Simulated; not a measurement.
# LiOs: from a guess to a relaxed structure

Where does this trial cell of LiOs go when cell and atoms are let free?

Computed with an electronic-structure code (DFT PBE, scalar-relativistic, plane waves, PAW, unless a step's input says otherwise).

### Step 1. Starting point

The structure is orthorhombic, space group Pmma (No. 51). Conventional cell: a = 4.435 Å, b = 3.136 Å, c = 8.871 Å, α = 90.00°, β = 90.00°, γ = 90.00°. Li (site symmetry mm2) is surrounded by 2 Os at 3.14 Å and 4 Li at 3.14 Å. Around Os (site symmetry mm2) lie 2 Li at 3.14 Å and 4 Os at 3.14 Å.

Structure file:

```cif
data_structure
_symmetry_space_group_name_H-M 'P 1'
_symmetry_Int_Tables_number 1
_cell_length_a 4.4353
_cell_length_b 3.1362
_cell_length_c 8.8706
_cell_angle_alpha 90.000
_cell_angle_beta 90.000
_cell_angle_gamma 90.000
_cell_volume 123.39
loop_
_atom_site_label
_atom_site_type_symbol
_atom_site_fract_x
_atom_site_fract_y
_atom_site_fract_z
_atom_site_occupancy
Li1 Li 0.75000 0.00000 0.37500 1
Li2 Li 0.25000 0.00000 0.62500 1
Os1 Os 0.75000 0.00000 0.87500 1
Os2 Os 0.25000 0.00000 0.12500 1
```

A structure generator made this guess: ordered superstructure of sc (Pmma, No. 51). The dimensions are guesses.

### Step 2. The guess as it stands, on a coarse mesh

input.yaml

```yaml
crystal:
  lattice:
    - [4.43528751, 0.0, 0.0]
    - [0.0, 3.13622188, 0.0]
    - [0.0, 0.0, 8.87057502]
  atoms:
    - { symbol: Li, position: [0.75, 0.0, 0.375] }
    - { symbol: Li, position: [0.25, 0.0, 0.625] }
    - { symbol: Os, position: [0.75, 0.0, 0.875] }
    - { symbol: Os, position: [0.25, 0.0, 0.125] }
basis:
  ecutwfc: 420
kpoints:
  mp_grid: { grid: [4, 6, 2] }
hamiltonian:
  xc: pbe
scf:
  occupations: { method: gaussian, width: 0.1 }
  lower_state_search: "off"
output:
  forces: true
  stress: true
  eigenvalues: true
```

Launch:

```sh
$ dft run input.yaml --threads 1 --pin off --max-ram 2048MiB --backend cpu --events-out ev --progress --plain --runs-dir out
```

What it wrote, shortened:

```text
Warning: RAYON_NUM_THREADS=1 ignored (pool sized by the plan → 1); use --threads N
[...]
Pseudopotentials: kind: paw
Pseudopotential: Li, paw, valence charge 3, recommended cutoff 420 eV (normal), Li.paw
Pseudopotential: Os, paw, valence charge 16, recommended cutoff 420 eV (normal), Os.paw
Functional definition: PBE
[...]
Crystal: 4 atoms, lattice volume = 123.390 Å³
Basis set: ecut = 420 eV, 2405 PW (Γ), exchange–correlation on 60×48×120 points (8 copies of the dense FFT grid, shifted against one another)
Bands: 23, of which v1, the nominal top of the filled ones, is band 19 counted from 1 (18 counted from 0)
Symmetry: 8 space group operations
Space group: Pmma (ITA 51), of the structure as read, at distance tolerance 5.0e-5 Å
[...]
SCF converged after 8 iterations
Free energy (F): -23168.410649 eV
[...]
E sigma→0 (E₀):  -23168.378394 eV
Entropy (-TS):   -0.064510 eV (-16.128 meV/atom)
Fermi energy:    4.209894 eV
[...]
--- Forces (eV/Å), atoms counted from 1 ---
  atom   1  Li     0.00000000    -0.00000000    -0.67388904
  atom   2  Li    -0.00000000     0.00000000     0.67388904
  atom   3  Os    -0.00000000    -0.00000000     2.79750903
  atom   4  Os     0.00000000     0.00000000    -2.79750903
[...]
--- Stress (GPa, compression-positive) ---
      -13.885625      -0.000000       0.000000
       -0.000000     -21.555558       0.000000
        0.000000       0.000000     -17.195649
  P = ⅓ Tr σ = -17.5456 GPa (-175.456 kbar)
--- Band table (eV; the first three rows and the last of 24) ---
[... band rows left out ...]
[...]
```

Wall time 3.5 s (1 thread of Arm Neoverse V1, shared host); peak memory 0.36 GiB.

Read-out: pressure -17.5 GPa, largest force 2.80 eV/Å, gap on this mesh none (metal). A cheap, loose relaxation comes first.

### Step 3. Coarse relaxation

Changes to input.yaml since step 2:

```diff
@@ -23 +23,6 @@
   eigenvalues: true
+relax:
+  adjacent_minimum: "off"
+  f_tol: 0.04
+  max_steps: 70
+  cell: { stress_tol: 0.4 }
```

Launch:

```sh
$ dft run input.yaml --threads 1 --pin off --max-ram 2048MiB --backend cpu --events-out ev --progress --plain --runs-dir out
```

What it wrote:

```text
Warning: RAYON_NUM_THREADS=1 ignored (pool sized by the plan → 1); use --threads N
Engine: dft, aarch64-unknown-linux-gnu
[... 4 set-up lines as earlier in the session ...]
  parameter kappa = 0.804
  parameter beta = 0.06672455060314922
  exchange = pbe_x(kappa = kappa, mu = beta*pi^2/3)
  correlation = pbe_c(beta = beta)
Crystal: 4 atoms, lattice volume = 123.390 Å³
Basis set: ecut = 420 eV, 2405 PW (Γ), exchange–correlation on 60×48×120 points (8 copies of the dense FFT grid, shifted against one another)
Bands: 23, of which v1, the nominal top of the filled ones, is band 19 counted from 1 (18 counted from 0)
[... 2 set-up lines as earlier in the session ...]
k-points: 24 of 48
Non-local potential: Li, projectors of the file, l = 0: 3, l = 1: 2, l = 2: 1
Non-local potential: Os, projectors of the file, l = 0: 3, l = 1: 2, l = 2: 2, l = 3: 1
PAW form: soft (Blöchl's): semilocal exchange-correlation on the pseudo side does not see the compensation charge
PAW one-centre angular grid: Li, 110 points (default); XC on 64 Gauss nodes
PAW one-centre angular grid: Os, 590 points (default); XC on 64 Gauss nodes
Initial density: superposition of atomic densities (neutral atoms: chi_scale 0, normalization atom), corrected by the library's trained network
Initial wavefunctions: pseudopotential atomic-orbital guess
Functional: x = pbe(κ = 0.804, μ = 0.2195149727645171), c = pbe(β = 0.06672455060314922)
SCF iter   1: F=—  HF=-23168.426624 eV  |F-HF|=—  |Δ(HF+E_count)|=         —  Δρ=1.07e-2  dr2=1.40e-1  ethr=1.77e-3  ⟨swp⟩=3.5  Hψ=1953  notcnv=0
preconditioner: auto → Kerker (q_TF=auto, 2.242 Å⁻¹)  [metal: Δε(μ)=0.016 eV  Ē_g=1.998 eV  σ=0.100 eV  W_gap=0.09  n_scr=22 (ndim 8)  ℏωp=14.2 eV  f_vac=0.000  D(μ)=12.03/eV (n_scr^D=142)]
SCF iter   2: F=—  HF=-23168.411758 eV  |F-HF|=—  |Δ(HF+E_count)|=   1.49e-2  Δρ=4.11e-3  dr2=2.46e-2  ethr=3.68e-4  ⟨swp⟩=1.0  Hψ=744  notcnv=0
SCF iter   3: F=—  HF=-23168.410633 eV  |F-HF|=—  |Δ(HF+E_count)|=   1.13e-3  Δρ=1.04e-3  dr2=3.09e-3  ethr=6.48e-5  ⟨swp⟩=1.2  Hψ=562  notcnv=0
SCF iter   4: F=—  HF=-23168.410609 eV  |F-HF|=—  |Δ(HF+E_count)|=   2.36e-5  Δρ=3.49e-4  dr2=4.04e-4  ethr=8.13e-6  ⟨swp⟩=1.1  Hψ=556  notcnv=0
SCF iter   5: F=—  HF=-23168.410616 eV  |F-HF|=—  |Δ(HF+E_count)|=   6.42e-6  Δρ=1.60e-4  dr2=6.78e-5  ethr=1.06e-6  ⟨swp⟩=2.0  Hψ=671  notcnv=0
SCF iter   6: F=—  HF=-23168.410649 eV  |F-HF|=—  |Δ(HF+E_count)|=   3.29e-5  Δρ=5.93e-5  dr2=5.88e-6  ethr=1.78e-7  ⟨swp⟩=1.3  Hψ=575  notcnv=0
SCF iter   7: F=—  HF=-23168.410649 eV  |F-HF|=—  |Δ(HF+E_count)|=   5.72e-7  Δρ=1.44e-5  dr2=6.03e-7  ethr=1.55e-8  ⟨swp⟩=2.2  Hψ=711  notcnv=0
SCF iter   8: F=-23168.410649 eV  HF=-23168.410649 eV  |F-HF|=8.97e-9  |Δ(HF+E_count)|=   5.68e-8  Δρ=5.48e-6  dr2=4.64e-8  ethr=2.63e-10  ⟨swp⟩=4.5  Hψ=1926  notcnv=0
SCF 1 converged in 8 iterations: F = -23168.410649 eV  dr2 = 4.64e-8
relax step   1: F+E_penalty+E_count = -23168.41064922 eV  Δ(F+E_penalty+E_count) = +0.000e0 eV  max|allowed force component| = 2.798e0 eV/Å  Δτ_max = 0.0000 Å  P = -17.546 GPa  Ω = 123.390 Å³  (8 SCF iters, dr2 threshold 1.00e-7 eV, accepted)
Crystal: 4 atoms, lattice volume = 109.535 Å³
Basis set: ecut = 420 eV, 2127 PW (Γ), exchange–correlation on 60×48×120 points (8 copies of the dense FFT grid, shifted against one another)
Initial density: handed on by an earlier stage of this run
Initial wavefunctions: those handed on with the density
iter 1 solved again at ethr=1.90e-3 eV; its pass at ethr=3.10e-3 eV (dr2=7.22e-1 eV) is discarded
SCF iter   1: F=—  HF=-23171.492351 eV  |F-HF|=—  |Δ(HF+E_count)|=         —  Δρ=1.83e-2  dr2=7.29e-1  ethr=1.90e-3  ⟨swp⟩=1.0  Hψ=2744  notcnv=0
preconditioner: auto → Kerker (q_TF=auto, 2.287 Å⁻¹)  [metal: Δε(μ)=0.088 eV  Ē_g=2.650 eV  σ=0.100 eV  W_gap=0.46  n_scr=22 (ndim 8)  ℏωp=15.1 eV  f_vac=0.000  D(μ)=5.80/eV (n_scr^D=62)]
SCF iter   2: F=—  HF=-23171.419377 eV  |F-HF|=—  |Δ(HF+E_count)|=   7.30e-2  Δρ=8.01e-3  dr2=1.51e-1  ethr=1.90e-3  ⟨swp⟩=1.2  Hψ=558  notcnv=0
SCF iter   3: F=—  HF=-23171.405425 eV  |F-HF|=—  |Δ(HF+E_count)|=   1.40e-2  Δρ=1.51e-3  dr2=3.95e-3  ethr=3.97e-4  ⟨swp⟩=1.4  Hψ=612  notcnv=0
SCF iter   4: F=—  HF=-23171.405174 eV  |F-HF|=—  |Δ(HF+E_count)|=   2.51e-4  Δρ=3.74e-4  dr2=9.61e-4  ethr=1.04e-5  ⟨swp⟩=2.2  Hψ=798  notcnv=0
SCF iter   5: F=—  HF=-23171.405097 eV  |F-HF|=—  |Δ(HF+E_count)|=   7.75e-5  Δρ=1.70e-4  dr2=5.52e-5  ethr=2.53e-6  ⟨swp⟩=1.5  Hψ=578  notcnv=0
SCF iter   6: F=—  HF=-23171.405098 eV  |F-HF|=—  |Δ(HF+E_count)|=   1.22e-6  Δρ=6.53e-5  dr2=6.95e-6  ethr=1.45e-7  ⟨swp⟩=2.0  Hψ=742  notcnv=0
SCF iter   7: F=—  HF=-23171.405098 eV  |F-HF|=—  |Δ(HF+E_count)|=   2.41e-7  Δρ=2.59e-5  dr2=7.51e-7  ethr=1.83e-8  ⟨swp⟩=2.4  Hψ=720  notcnv=0
SCF iter   8: F=-23171.405098 eV  HF=-23171.405099 eV  |F-HF|=9.68e-9  |Δ(HF+E_count)|=   8.28e-8  Δρ=6.72e-6  dr2=6.27e-8  ethr=1.05e-9  ⟨swp⟩=4.3  Hψ=1849  notcnv=0
SCF 2 converged in 8 iterations: F = -23171.405098 eV  dr2 = 6.27e-8
relax step   2: F+E_penalty+E_count = -23171.40509849 eV  Δ(F+E_penalty+E_count) = -2.994e0 eV  max|allowed force component| = 4.143e0 eV/Å  Δτ_max = 0.1837 Å  P = -19.390 GPa  Ω = 109.535 Å³  energy of the carried Pulay correction = +1.083e-3 eV  (8 SCF iters, dr2 threshold 4.00e-7 eV, accepted)
Crystal: 4 atoms, lattice volume = 99.731 Å³
Basis set: ecut = 420 eV, 1939 PW (Γ), exchange–correlation on 60×48×120 points (8 copies of the dense FFT grid, shifted against one another)
iter 1 solved again at ethr=9.75e-4 eV; its pass at ethr=3.10e-3 eV (dr2=3.71e-1 eV) is discarded
SCF iter   1: F=—  HF=-23174.061420 eV  |F-HF|=—  |Δ(HF+E_count)|=         —  Δρ=1.51e-2  dr2=3.74e-1  ethr=9.75e-4  ⟨swp⟩=1.0  Hψ=2703  notcnv=0
preconditioner: auto → Resta (q_TF=auto, 2.323 Å⁻¹)  ε∞=21.5  [insulator: Δε(μ)=0.142 eV  Ē_g=3.483 eV  σ=0.100 eV  W_gap=0.65  n_scr=22 (ndim 8)  ℏωp=15.8 eV  f_vac=0.000  D(μ)=1.39/eV (n_scr^D=6)  ε∞_Penn≈21.5]
SCF iter   2: F=—  HF=-23174.024786 eV  |F-HF|=—  |Δ(HF+E_count)|=   3.66e-2  Δρ=7.77e-3  dr2=1.07e-1  ethr=9.75e-4  ⟨swp⟩=1.2  Hψ=556  notcnv=0
SCF iter   3: F=—  HF=-23174.011528 eV  |F-HF|=—  |Δ(HF+E_count)|=   1.33e-2  Δρ=8.92e-4  dr2=3.47e-3  ethr=2.80e-4  ⟨swp⟩=1.6  Hψ=579  notcnv=0
SCF iter   4: F=—  HF=-23174.011177 eV  |F-HF|=—  |Δ(HF+E_count)|=   3.51e-4  Δρ=3.07e-4  dr2=1.62e-4  ethr=9.14e-6  ⟨swp⟩=2.0  Hψ=737  notcnv=0
SCF iter   5: F=—  HF=-23174.011167 eV  |F-HF|=—  |Δ(HF+E_count)|=   1.03e-5  Δρ=7.39e-5  dr2=8.68e-6  ethr=4.28e-7  ⟨swp⟩=2.0  Hψ=745  notcnv=0
SCF iter   6: F=—  HF=-23174.011168 eV  |F-HF|=—  |Δ(HF+E_count)|=   9.03e-7  Δρ=2.56e-5  dr2=1.77e-6  ethr=2.29e-8  ⟨swp⟩=2.1  Hψ=742  notcnv=0
SCF iter   7: F=-23174.011168 eV  HF=-23174.011168 eV  |F-HF|=3.62e-9  |Δ(HF+E_count)|=   8.24e-8  Δρ=6.12e-6  dr2=5.61e-8  ethr=1.05e-9  ⟨swp⟩=5.0  Hψ=2132  notcnv=0
SCF 3 converged in 7 iterations: F = -23174.011168 eV  dr2 = 5.61e-8
relax step   3: F+E_penalty+E_count = -23174.01116782 eV  Δ(F+E_penalty+E_count) = -2.606e0 eV  max|allowed force component| = 2.938e0 eV/Å  Δτ_max = 0.1950 Å  P = -15.750 GPa  Ω = 99.731 Å³  energy of the carried Pulay correction = +1.931e-3 eV  (7 SCF iters, dr2 threshold 4.00e-7 eV, accepted)
[... from here on, the SCF cycles and remarks between the steps are left out ...]
relax step   4: F+E_penalty+E_count = -23174.54071819 eV  Δ(F+E_penalty+E_count) = -5.296e-1 eV  max|allowed force component| = 4.414e0 eV/Å  Δτ_max = 0.1950 Å  P = +3.481 GPa  Ω = 88.805 Å³  energy of the carried Pulay correction = +2.969e-3 eV  (6 SCF iters, dr2 threshold 4.00e-7 eV, accepted)
relax step   5: F+E_penalty+E_count = -23175.48122920 eV  Δ(F+E_penalty+E_count) = -9.405e-1 eV  max|allowed force component| = 2.948e-1 eV/Å  Δτ_max = 0.1697 Å  P = -2.730 GPa  Ω = 81.010 Å³  energy of the carried Pulay correction = +3.777e-3 eV  (6 SCF iters, dr2 threshold 4.00e-7 eV, accepted)
relax step   6: F+E_penalty+E_count = -23175.65480452 eV  Δ(F+E_penalty+E_count) = -1.736e-1 eV  max|allowed force component| = 1.750e-2 eV/Å  Δτ_max = 0.0855 Å  P = +0.846 GPa  Ω = 75.997 Å³  energy of the carried Pulay correction = +4.330e-3 eV  (6 SCF iters, dr2 threshold 4.00e-7 eV, accepted)
relax step   7: F+E_penalty+E_count = -23175.82007492 eV  Δ(F+E_penalty+E_count) = -1.653e-1 eV  max|allowed force component| = 2.010e-1 eV/Å  Δτ_max = 0.0182 Å  P = +0.963 GPa  Ω = 73.738 Å³  energy of the carried Pulay correction = +4.588e-3 eV  (7 SCF iters, dr2 threshold 4.00e-7 eV, accepted)
relax step   8: F+E_penalty+E_count = -23175.97517458 eV  Δ(F+E_penalty+E_count) = -1.551e-1 eV  max|allowed force component| = 4.288e-1 eV/Å  Δτ_max = 0.0722 Å  P = +0.274 GPa  Ω = 71.115 Å³  energy of the carried Pulay correction = +4.895e-3 eV  (6 SCF iters, dr2 threshold 4.00e-7 eV, accepted)
relax step   9: F+E_penalty+E_count = -23176.17159568 eV  Δ(F+E_penalty+E_count) = -1.964e-1 eV  max|allowed force component| = 6.228e-1 eV/Å  Δτ_max = 0.1588 Å  P = +0.367 GPa  Ω = 66.838 Å³  energy of the carried Pulay correction = +5.414e-3 eV  (6 SCF iters, dr2 threshold 4.00e-7 eV, accepted)
relax step  10: F+E_penalty+E_count = -23176.37622214 eV  Δ(F+E_penalty+E_count) = -2.046e-1 eV  max|allowed force component| = 9.872e-1 eV/Å  Δτ_max = 0.1645 Å  P = +1.825 GPa  Ω = 62.286 Å³  energy of the carried Pulay correction = +5.990e-3 eV  (6 SCF iters, dr2 threshold 4.00e-7 eV, accepted)
relax step  11: F+E_penalty+E_count = -23176.51117646 eV  Δ(F+E_penalty+E_count) = -1.350e-1 eV  max|allowed force component| = 6.509e-1 eV/Å  Δτ_max = 0.1183 Å  P = -0.061 GPa  Ω = 59.711 Å³  energy of the carried Pulay correction = +6.327e-3 eV  (6 SCF iters, dr2 threshold 4.00e-7 eV, accepted)
relax step  12: F+E_penalty+E_count = -23176.49876998 eV  Δ(F+E_penalty+E_count) = +1.241e-2 eV  max|allowed force component| = 3.252e-1 eV/Å  Δτ_max = 0.1953 Å  P = +3.696 GPa  Ω = 58.625 Å³  energy of the carried Pulay correction = +6.472e-3 eV  (6 SCF iters, dr2 threshold 4.00e-7 eV, rejected (line search))
relax step  13: F+E_penalty+E_count = -23176.50608711 eV  Δ(F+E_penalty+E_count) = +5.089e-3 eV  max|allowed force component| = 2.183e-1 eV/Å  Δτ_max = 0.0850 Å  P = -1.565 GPa  Ω = 62.173 Å³  energy of the carried Pulay correction = +6.004e-3 eV  (7 SCF iters, rejected (line search))
relax step  14: F+E_penalty+E_count = -23176.53882678 eV  Δ(F+E_penalty+E_count) = -2.765e-2 eV  max|allowed force component| = 9.642e-2 eV/Å  Δτ_max = 0.0469 Å  P = +0.358 GPa  Ω = 60.076 Å³  energy of the carried Pulay correction = +6.279e-3 eV  (7 SCF iters, accepted)
relax step  15: F+E_penalty+E_count = -23176.54139256 eV  Δ(F+E_penalty+E_count) = -2.566e-3 eV  max|allowed force component| = 2.796e-2 eV/Å  Δτ_max = 0.0342 Å  P = -0.338 GPa  Ω = 60.426 Å³  energy of the carried Pulay correction = +6.233e-3 eV  (6 SCF iters, dr2 threshold 4.00e-7 eV, accepted)
relax step  16: F+E_penalty+E_count = -23176.54157016 eV  Δ(F+E_penalty+E_count) = -1.776e-4 eV  max|allowed force component| = 8.569e-4 eV/Å  Δτ_max = 0.0011 Å  P = +0.020 GPa  Ω = 60.285 Å³  energy of the carried Pulay correction = +6.251e-3 eV  (6 SCF iters, dr2 threshold 4.00e-7 eV, accepted)
Basis set: ecut = 420 eV, 1191 PW (Γ), exchange–correlation on 64×36×72 points (8 copies of the dense FFT grid, shifted against one another)
Initial wavefunctions: pseudopotential atomic-orbital guess (no wavefunctions were taken with the density)
iter 1 solved again at ethr=3.79e-7 eV; its pass at ethr=3.10e-3 eV (dr2=1.44e-4 eV) is discarded
SCF iter   1: F=—  HF=-23176.536651 eV  |F-HF|=—  |Δ(HF+E_count)|=         —  Δρ=5.80e-4  dr2=2.61e-5  ethr=3.79e-7  ⟨swp⟩=3.0  Hψ=3461  notcnv=0
preconditioner: auto → none  [insulator: Δε(μ)=0.225 eV  Ē_g=4.894 eV  σ=0.100 eV  W_gap=0.54  n_scr=12 (ndim 8)  ℏωp=20.3 eV  f_vac=0.000  D(μ)=1.16/eV (n_scr^D=8)  ε∞_Penn≈18.2]
SCF iter   2: F=—  HF=-23176.536624 eV  |F-HF|=—  |Δ(HF+E_count)|=   2.68e-5  Δρ=2.80e-4  dr2=5.49e-6  ethr=6.87e-8  ⟨swp⟩=2.0  Hψ=1005  notcnv=0
SCF iter   3: F=—  HF=-23176.536634 eV  |F-HF|=—  |Δ(HF+E_count)|=   1.02e-5  Δρ=2.16e-5  dr2=1.59e-7  ethr=1.44e-8  ⟨swp⟩=2.0  Hψ=977  notcnv=0
SCF iter   4: F=—  HF=-23176.536637 eV  |F-HF|=—  |Δ(HF+E_count)|=   2.64e-6  Δρ=7.36e-6  dr2=3.20e-8  ethr=4.17e-10  ⟨swp⟩=2.3  Hψ=921  notcnv=0
SCF iter   5: F=—  HF=-23176.536637 eV  |F-HF|=—  |Δ(HF+E_count)|=  8.33e-10  Δρ=2.63e-6  dr2=3.97e-9  ethr=8.42e-11  ⟨swp⟩=2.0  Hψ=766  notcnv=0
SCF iter   6: F=-23176.536637 eV  HF=-23176.536637 eV  |F-HF|=6.55e-11  |Δ(HF+E_count)|=  1.64e-10  Δρ=8.37e-7  dr2=2.68e-10  ethr=6.74e-12  ⟨swp⟩=3.8  Hψ=1677  notcnv=0
SCF 17 converged in 6 iterations: F = -23176.536637 eV  dr2 = 2.68e-10
relax step  17: F+E_penalty+E_count = -23176.53663665 eV  Δ(F+E_penalty+E_count) = +4.934e-3 eV  max|allowed force component| = 1.189e-3 eV/Å  Δτ_max = 0.0000 Å  P = +0.023 GPa  Ω = 60.285 Å³  stress off target by 8.14e-2 GPa  SCF on the basis re-selected at this cell (its energy is not comparable with the rows above)  (6 SCF iters)
basis re-selected at this cell: Δ(F+E_penalty+E_count) = +4.934e-3 eV, ΔP = +0.004 GPa vs the last step (what re-selecting the basis moved, of the pressure what is left beyond the Pulay correction that the steps carried, after the strain that the cell walked since its last selection, with what the two solves' SCF thresholds leave and, on support functions, any second-order correction that the steps lacked; it is no measure of the basis error at this ecutwfc). The dense FFT grid was sized anew with the basis: this SCF ran on 32×18×36 points, the steps before it on 30×24×60, so part of this shift can come from that change (see relax.cell in the input reference). This SCF's stress stands 8.14e-2 GPa from its target on what of the cell is left free (relax.cell.stress_tol is 4.00e-1 GPa) and its largest allowed force component is 1.19e-3 eV/Å (relax.f_tol is 4.00e-2 eV/Å): within both
SCF converged after 6 iterations
Free energy (F): -23176.536637 eV
Harris-Foulkes:  -23176.536637 eV  (|F-HF|=6.55e-11)
Internal energy: -23176.530818 eV  (E = F + TS)
E sigma→0 (E₀):  -23176.533727 eV
Entropy (-TS):   -0.005818 eV (-1.455 meV/atom)
Fermi energy:    12.903293 eV
--- Per-component energies (eV) ---
  E_band       = -648.589896
  E_kinetic    = 1167.596220
  E_local      = -3843.816377  (includes V_loc(G=0)·N_el)
  E_nonlocal   = -68.022030
  E_hartree    = 1566.664444
  E_xc         = -552.694436
  E_vxc        = -592.736244  (∫ρ·V_xc dr)
  E_paw        = -18066.066413  (= ΣΔE_a)
  E_vpaw       = -444.940774  (= ΣTr[D̂ρ^β])
  E_aug_tail   = -0.000134  (compensation charges beyond the density's cutoff)
  E_ewald      = -3380.192093
  E_smearing   = -0.005818  (= −TS)
  E_closure    = -0.000000  (closes the sum)
  Σ components = -23176.536637   (vs F -23176.536637, Δ=0.00e0)
--- Forces (eV/Å), atoms counted from 1 ---
  atom   1  Li     0.00000000    -0.00000000     0.00058253
  atom   2  Li    -0.00000000     0.00000000    -0.00058253
  atom   3  Os    -0.00000000     0.00000000    -0.00118873
  atom   4  Os     0.00000000    -0.00000000     0.00118873
  max |Σ_I F_I| component: 4.34e-19 eV/Å
--- Stress (GPa, compression-positive) ---
       -0.001430      -0.000000       0.000000
       -0.000000       0.081433      -0.000000
        0.000000      -0.000000      -0.010744
  P = ⅓ Tr σ = 0.0231 GPa (0.231 kbar)
--- Band table (eV; the first three rows and the last of 24) ---
  k-point 0: bands = ["-73.4338", "-73.3370", "-33.3989", "-33.3409", "-33.2963", "-32.7268", "-32.6134", "-32.4314", "-32.4006", "-32.3202", "4.7039", "7.2348", "7.4303", "8.9276", "9.7933", "9.8475", "10.3738", "11.9597", "12.4533", "12.6856", "13.8974", "14.0513", "14.7724"]
  k-point 1: bands = ["-73.4338", "-73.3370", "-33.3988", "-33.3535", "-33.2965", "-32.7240", "-32.6022", "-32.4314", "-32.4007", "-32.3202", "4.8579", "7.2782", "7.3274", "8.8780", "9.4465", "9.6861", "10.0246", "10.9185", "12.4554", "13.9037", "14.0219", "14.6574", "15.2462"]
  k-point 2: bands = ["-73.4111", "-73.3147", "-33.3627", "-33.3283", "-33.2846", "-32.7437", "-32.6939", "-32.6192", "-32.5815", "-32.3733", "5.7092", "8.1999", "9.0848", "9.2070", "9.6047", "9.9554", "10.4403", "10.6272", "11.3665", "12.3615", "14.1305", "14.1434", "14.4547"]
  k-point 23: bands = ["-73.2952", "-73.2952", "-33.5415", "-33.5415", "-33.2831", "-33.2831", "-32.9281", "-32.9281", "-32.3743", "-32.3743", "7.2373", "7.2373", "9.0348", "9.0348", "10.0022", "10.0022", "11.3611", "11.3611", "14.6227", "14.6227", "15.8832", "15.8832", "17.5480"]
--- Relaxed structure (16 steps of the walk, 14 accepted, 1 SCFs on fresh bases) ---
  F+E_penalty+E_count = -23176.53663665 eV   max|allowed force component| = 1.189e-3 eV/Å   (the final SCF, on the basis selected at the relaxed cell)
  cell:  # Å, volume = 60.2845 Å³
    - [4.510855789215856, 2.8900488704222597e-33, 9.436946847572224e-33]
    - [1.436852251587485e-33, 2.50439959776766, -8.189503925267334e-34]
    - [1.8873893695144448e-32, -2.316341500227923e-33, 5.336336029180935]
  atoms:
    - { symbol: Li, position: [0.7500000000000001, 1.560898081009626e-33, 0.3920700180296261] }
    - { symbol: Li, position: [0.25, -1.0595492275733083e-33, 0.607929981970374] }
    - { symbol: Os, position: [0.7500000000000001, 5.476456614330681e-34, 0.9012024602977389] }
    - { symbol: Os, position: [0.25, -1.0489945148693858e-33, 0.09879753970226089] }
```

Run time: 64 s. Hardware: 1 thread of Arm Neoverse V1, shared host; peak memory 0.38 GiB.

Relaxation path:

| step | energy from step 1 (eV/cell) | largest force component (eV/Å) | pressure (GPa) | volume (Å³) |
| --- | --- | --- | --- | --- |
| 1 | 0.0000 | 2.7975 | -17.55 | 123.39 |
| 2 | -2.9944 | 4.1431 | -19.39 | 109.53 |
| 3 | -5.6005 | 2.9381 | -15.75 | 99.73 |
| 4 | -6.1301 | 4.4141 | 3.48 | 88.80 |
| 5 | -7.0706 | 0.2948 | -2.73 | 81.01 |
| 6 | -7.2442 | 0.0175 | 0.85 | 76.00 |
| 7 | -7.4094 | 0.2010 | 0.96 | 73.74 |
| 8 | -7.5645 | 0.4288 | 0.27 | 71.11 |
| 9 | -7.7609 | 0.6228 | 0.37 | 66.84 |
| 10 | -7.9656 | 0.9872 | 1.82 | 62.29 |
| 11 | -8.1005 | 0.6509 | -0.06 | 59.71 |
| 12 | -8.0881 | 0.3252 | 3.70 | 58.63 |
| 13 | -8.0954 | 0.2183 | -1.57 | 62.17 |
| 14 | -8.1282 | 0.0964 | 0.36 | 60.08 |
| 15 | -8.1307 | 0.0280 | -0.34 | 60.43 |
| 16 | -8.1309 | 0.0009 | 0.02 | 60.28 |
| 17 | -8.1260 | 0.0012 | 0.02 | 60.28 |

Step 1 is the start. Step 17 repeats the geometry before it on a plane-wave basis chosen anew for that cell, so its energy need not be comparable with the rows above. Steps 12, 13 were tried and not accepted.

|  | before | after | change |
| --- | --- | --- | --- |
| a (Å) | 4.435 | 4.511 | +1.7 % |
| b (Å) | 3.136 | 2.504 | -20.1 % |
| c (Å) | 8.871 | 5.336 | -39.8 % |
| volume (Å³/atom) | 30.85 | 15.07 | -51.1 % |
| shortest distance (Å) | 3.136 | 2.490 | -20.6 % |
| space group (0.01 Å) | Pmma | Pmma | same |

The run keeps the 8 symmetry operations of the start, so it could not have lowered the symmetry.

[end of part 1 of 3]
